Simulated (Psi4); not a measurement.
# MP2/aug-pcseg-2 (density fitting, density fitting for correlation, sweep point 3) run of CH8BNSi (SMILES BN(C)[SiH3])

What is the energy change on altering one bond length of CH8BNSi at MP2/aug-pcseg-2 (density fitting, density fitting for correlation, sweep point 3)? Input form: a Python script.

Program for the calculation: Psi4 1.11.

## (1) The structure to begin with

CH8BNSi: 12 atoms, total charge 0, spin state singlet. SMILES: `BN(C)[SiH3]`. Geometry: relaxed at PBE0-D4/def2-TZVP.

Bond lengths: B1–N2 1.396 Å, N2–C3 1.458 Å, N2–Si4 1.751 Å, B1–H5 1.197 Å, B1–H6 1.200 Å, C3–H7 1.090 Å, C3–H8 1.095 Å, C3–H9 1.095 Å, Si4–H10 1.488 Å, Si4–H11 1.479 Å, Si4–H12 1.488 Å. Some angles: B1–N2–C3 121.9°, B1–N2–Si4 122.4°, C3–N2–Si4 115.8°, N2–B1–H5 119.3°, N2–B1–H6 119.3°, N2–C3–H7 109.8°, N2–C3–H8 111.1°, N2–C3–H9 111.1°, N2–Si4–H10 109.3°, N2–Si4–H11 109.3°.

## (2) The energy at MP2/aug-pcseg-2 (density fitting, density fitting for correlation, sweep point 3)

calc.py reads:

```python
import psi4

psi4.set_memory('1600 MB')
psi4.set_num_threads(1)
psi4.set_output_file('run.log', False)

molecule = psi4.geometry("""
B      0.889800     0.833600     1.104200
N      0.070800     0.136300     0.215000
C     -1.362600    -0.009500     0.440600
Si     0.692900    -0.617800    -1.237300
H      2.061000     0.924100     0.872700
H      0.404800     1.328800     2.083400
H     -1.643400     0.494400     1.365400
H     -1.938000     0.428000    -0.381600
H     -1.644100    -1.064500     0.520900
H      0.397600    -2.076100    -1.200500
H      2.150200    -0.383200    -1.324900
H     -0.002200    -0.049200    -2.424100
units angstrom
symmetry c1
""")

options = {'reference': 'rhf', 'puream': True, 'scf_type': 'df', 'num_frozen_docc': 8}
psi4.set_options(options)

result, w = psi4.energy("mp2/aug-pcseg-2", molecule=molecule, return_wfn=True)
print(f'total energy {result:.8f} hartree = {result * 27.211386:.5f} eV')
for k, v in sorted(psi4.core.scalar_variables().items()):
    print(f'{k:45s} {v:18.10f}')
```

Run with:

```sh
python calc.py
```

run.log (excerpt; [...] marks lines left out):

```text
[...]
  Running in c1 symmetry.
[...]
  Nuclear repulsion =  161.213784672090441
[...]
  Multiplicity = 1
[...]
  Nalpha       = 20
  Nbeta        = 20
[...]
    Number of basis functions: 372
[...]
   @DF-RHF iter   1:  -410.53603897908698   -6.51714e-01   1.32859e-03 DIIS/ADIIS
[...]
   @DF-RHF iter  11:  -410.68420469202778   -3.01270e-11   2.11595e-09 DIIS
[...]
    Orbital Energies [Eh]
    ---------------------
    Doubly Occupied:
       1A    -68.726036     2A    -15.545143     3A    -11.257126
       4A     -7.585586     5A     -6.118907     6A     -4.226506
       7A     -4.226214     8A     -4.226156     9A     -1.187018
      10A     -0.918934    11A     -0.751343    12A     -0.675828
      13A     -0.609007    14A     -0.602856    15A     -0.568305
      16A     -0.505395    17A     -0.490520    18A     -0.485645
      19A     -0.451589    20A     -0.404369
[...]
  @DF-RHF Final Energy:  -410.68420469202778
   => Energetics <=
    Nuclear Repulsion Energy =            161.2137846720904406
    One-Electron Energy =                -884.6710117295192504
    Two-Electron Energy =                 312.7730223654010047
    Total Energy =                       -410.6842046920277767
[...]
 Multipole Moments:
 ------------------------------------------------------------------------------------
     Multipole            Electronic (a.u.)      Nuclear  (a.u.)        Total (a.u.)
 ------------------------------------------------------------------------------------
 L = 1.  Multiply by 2.5417464519 to convert [e a0] to [Debye]
 Dipole X            :          1.8366997           -2.2570886           -0.4203889
 Dipole Y            :          0.4105955           -0.5783841           -0.1677886
 Dipole Z            :          0.0805764           -0.2218439           -0.1412674
 Magnitude           :                                                    0.4741691
[...]
```

Standard output:

```text
total energy -411.30562298 hartree = -11192.19607 eV
CURRENT CORRELATION ENERGY                         -0.6214182870
CURRENT ENERGY                                   -411.3056229791
CURRENT REFERENCE ENERGY                         -410.6842046920
CUSTOM SCS-MP2 CORRELATION ENERGY                  -0.6368273425
CUSTOM SCS-MP2 TOTAL ENERGY                      -411.3210320345
DD SOLVATION ENERGY                                 0.0000000000
HF KINETIC ENERGY                                 411.5420600014
HF POTENTIAL ENERGY                              -822.2262646934
HF TOTAL ENERGY                                  -410.6842046920
HF VIRIAL RATIO                                     1.9979155100
MP2 CORRELATION ENERGY                             -0.6214182870
MP2 DOUBLES ENERGY                                 -0.6214182870
MP2 OPPOSITE-SPIN CORRELATION ENERGY               -0.4957937463
MP2 SAME-SPIN CORRELATION ENERGY                   -0.1256245407
MP2 SINGLES ENERGY                                 -0.0000000000
MP2 TOTAL ENERGY                                 -411.3056229791
NUCLEAR REPULSION ENERGY                          161.2137846721
ONE-ELECTRON ENERGY                              -884.6710117295
PCM POLARIZATION ENERGY                             0.0000000000
PE ENERGY                                           0.0000000000
SCF ITERATION ENERGY                             -410.6842046920
SCF ITERATIONS                                     11.0000000000
SCF TOTAL ENERGY                                 -410.6842046920
SCS-MP2 CORRELATION ENERGY                         -0.6368273425
SCS-MP2 TOTAL ENERGY                             -411.3210320345
TWO-ELECTRON ENERGY                               312.7730223654
```

It took 9 s on 1 thread of Intel Xeon 6975P-C (Granite Rapids), shared host; peak memory 1 GiB.

## (3) The distorted shape

calc.py reads:

```python
import psi4

psi4.set_memory('1600 MB')
psi4.set_num_threads(1)
psi4.set_output_file('run.log', False)

geom = psi4.geometry("""
B      1.004872     0.746106     1.268629
N      0.185872     0.048806     0.379429
C     -1.247528    -0.096994     0.605029
Si     0.807972    -0.705294    -1.072871
H      2.176072     0.836606     1.037129
H      0.519872     1.241306     2.247829
H     -1.528328     0.406906     1.529829
H     -1.938000     0.428000    -0.381600
H     -1.529028    -1.151994     0.685329
H      0.512672    -2.163594    -1.036071
H      2.265272    -0.470694    -1.160471
H      0.112872    -0.136694    -2.259671
symmetry c1
""")

options = {'basis': 'aug-pcseg-2', 'reference': 'rhf', 'puream': True, 'scf_type': 'df', 'num_frozen_docc': 8}
psi4.set_options(options)

E, wfn = psi4.energy("mp2", molecule=geom, return_wfn=True)
print('E =', round(E, 9))
```

Run with:

```sh
python calc.py
```

run.log (excerpt; [...] marks lines left out):

```text
[...]
  Running in c1 symmetry.
[...]
  Nuclear repulsion =  160.409065113507751
[...]
  Multiplicity = 1
[...]
  Nalpha       = 20
  Nbeta        = 20
[...]
    Number of basis functions: 372
[...]
   @DF-RHF iter   1:  -410.51022322022607   -7.29447e-01   1.32714e-03 ADIIS/DIIS
[...]
   @DF-RHF iter  11:  -410.66161712844757   -4.68390e-11   3.30505e-09 DIIS
[...]
    Orbital Energies [Eh]
    ---------------------
    Doubly Occupied:
       1A    -68.726843     2A    -15.548933     3A    -11.282235
       4A     -7.588351     5A     -6.119728     6A     -4.227313
       7A     -4.227049     8A     -4.226959     9A     -1.188410
      10A     -0.904914    11A     -0.752656    12A     -0.676930
      13A     -0.608105    14A     -0.576576    15A     -0.570651
      16A     -0.504230    17A     -0.487485    18A     -0.481650
      19A     -0.453518    20A     -0.401045
[...]
  @DF-RHF Final Energy:  -410.66161712844757
   => Energetics <=
    Nuclear Repulsion Energy =            160.4090651135077508
    One-Electron Energy =                -883.0341992843584649
    Two-Electron Energy =                 311.9635170424031685
    Total Energy =                       -410.6616171284475740
[...]
 Multipole Moments:
 ------------------------------------------------------------------------------------
     Multipole            Electronic (a.u.)      Nuclear  (a.u.)        Total (a.u.)
 ------------------------------------------------------------------------------------
 L = 1.  Multiply by 2.5417464519 to convert [e a0] to [Debye]
 Dipole X            :          2.0196533           -2.3545429           -0.3348896
 Dipole Y            :          0.3077048           -0.5042856           -0.1965807
 Dipole Z            :          0.2836238           -0.3610986           -0.0774748
 Magnitude           :                                                    0.3959765
[...]
```

On the terminal:

```text
E = -411.284994718
```

It took 11 s on 1 thread of Intel Xeon 6975P-C (Granite Rapids), shared host; peak memory 1 GiB.

## (4) Results

At MP2/aug-pcseg-2 (density fitting, density fitting for correlation, sweep point 3), 8 core orbitals frozen:

```
                                                         quantity          value
                                        first shape: total energy  -411.30562 Eh
                 first shape: HOMO energy (Hartree–Fock orbitals)      -11.00 eV
                 first shape: LUMO energy (Hartree–Fock orbitals)        0.60 eV
               first shape: HOMO–LUMO gap (Hartree–Fock orbitals)       11.60 eV
         first shape: correlation energy (8 core orbitals frozen)     -621.4 mEh
                                    distorted shape: total energy  -411.28499 Eh
             distorted shape: HOMO energy (Hartree–Fock orbitals)      -10.91 eV
             distorted shape: LUMO energy (Hartree–Fock orbitals)        0.60 eV
           distorted shape: HOMO–LUMO gap (Hartree–Fock orbitals)       11.51 eV
     distorted shape: correlation energy (8 core orbitals frozen)     -623.4 mEh
energy change with the C3–H8 bond stretched from 1.095 to 1.314 Å       0.561 eV
```

In words: With the C3–H8 bond stretched from 1.095 to 1.314 Å the energy rises by 0.56 eV (54.2 kJ/mol). The first shape isn't relaxed at this level, so the change isn't measured from a minimum.
